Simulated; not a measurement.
This session for a single point in a Gaussian basis of CH7FSSi2, SMILES C[SiH](F)[SiH2]S with the program through its Python package holds a mistake.

Notebook, run cell by cell (the value of a cell's last expression is shown):

**Cell 1**
```python
from pathlib import Path
import json

import dft as az
from ase import Atoms
```

**Cell 2**
```python
BASIS = "cc-pVDZ"
XC = "B3LYP"
VDW = "d4"
```

**Cell 3**
```python
atoms = Atoms(["C", "Si", "F", "Si", "S", "H", "H", "H", "H", "H", "H", "H"], positions=[
    (-1.6049, -0.6923, 0.775),
    (0.1799, -0.8322, 0.8114),
    (0.6672, -0.3135, 2.2293),
    (1.2111, 0.3912, -0.9099),
    (0.5113, 2.4283, -0.9226),
    (-2.0663, -0.9866, -0.1877),
    (-1.9303, 0.3986, 0.8943),
    (-2.0854, -1.2095, 1.5572),
    (0.5519, -2.2504, 0.7256),
    (2.625, 0.3644, -0.8166),
    (0.7304, -0.1886, -2.2011),
    (1.287, 2.8355, -1.9209),
])
molecule = az.Crystal.molecule_from_ase(atoms)
```

**Cell 4**
```python
model = (
    molecule.calculation()
    .basis(gaussian=BASIS)
    .functional(XC, dispersion=VDW)
    .orbitals()
)
out = model.run(outdir="tmp", runs_dir="ch7fssi2_runs")
data = out.report
```
Output:
```text
Traceback (most recent call last):
  File "<cell 4>", line 7, in <module>
    out = model.run(outdir="tmp", runs_dir="ch7fssi2_runs")
TypeError: Calculation.run() got an unexpected keyword argument 'outdir'
```

Find the fault and give the corrected session.

The fault: run() has no such keyword. Mended:

```diff
--- before
+++ after
@@
 )
-out = model.run(outdir="tmp", runs_dir="ch7fssi2_runs")
+out = model.run(runs_dir="ch7fssi2_runs")
 data = out.report
```

Notebook, run cell by cell (the value of a cell's last expression is shown):

(earlier cells as before)

```python
model = (
    molecule.calculation()
    .basis(gaussian=BASIS)
    .functional(XC, dispersion=VDW)
    .orbitals()
)
out = model.run(runs_dir="ch7fssi2_runs")
data = out.report
```

```python
data["published_state_doubts"]
```

    []

```python
print(f"E = {data['free_energy_ev']:.6f} eV = {data['free_energy_ev'] / 27.211386246:.7f} Ha")
print("converged:", data["converged"], " doubts:", data["published_state_doubts"] or "none")

state = data["mean_field"]["state"]
print(f"mean field: {state['energy']['hartree']:.7f} Ha, <S^2> = {abs(state['spin_squared']):.4f}, stability: {state.get('stability', {}).get('kind')}")
```

    E = -30462.732975 eV = -1119.4847884 Ha
    converged: True  doubts: none
    mean field: -1119.4669260 Ha, <S^2> = 0.0000, stability: minimum

```python
lines = Path(data["orbitals_path"]).read_text().splitlines()
field_of = lambda key: [line.split("=")[1].strip() for line in lines if line.startswith(key)]
orbitals = [(27.211386 * float(e), s, float(n)) for e, s, n in zip(field_of("Ene="), field_of("Spin="), field_of("Occup="))]
homo = max(e for e, _, n in orbitals if n > 0.5)
lumo = min(e for e, _, n in orbitals if n < 0.5)
print(f"HOMO {homo:.3f} eV, LUMO {lumo:.3f} eV, gap {lumo - homo:.3f} eV")
with open("ch7fssi2.json", "w") as handle:
    json.dump({k: data[k] for k in ("free_energy_ev", "reference_energy_ev", "n_occupied", "n_virtual")}, handle, indent=1)
```

    HOMO -6.962 eV, LUMO -0.448 eV, gap 6.515 eV

File `ch7fssi2.json` afterwards:
```json
{
 "free_energy_ev": -30462.732974940183,
 "reference_energy_ev": -30462.246913181192,
 "n_occupied": [
  33,
  33
 ],
 "n_virtual": [
  84,
  84
 ]
}
```

Reading the output:
- Total energies depend on the basis set; only differences at equal settings carry meaning.
- The geometry is a force-field or estimated start, not a minimum of this method, and the basis set is short of its limit.
- b3lyp holds the VWN-RPA fit, as in Gaussian; the form of ORCA and Turbomole is b3lyp5.
- Levels such as HOMO and LUMO are orbital energies: with these approximate functionals they aren't the ionisation energy and electron affinity, and their gap isn't the fundamental gap.
- Finished in 6.5 s on 1 thread of Arm Neoverse V1 (shared host), peak memory 0.34 GiB.
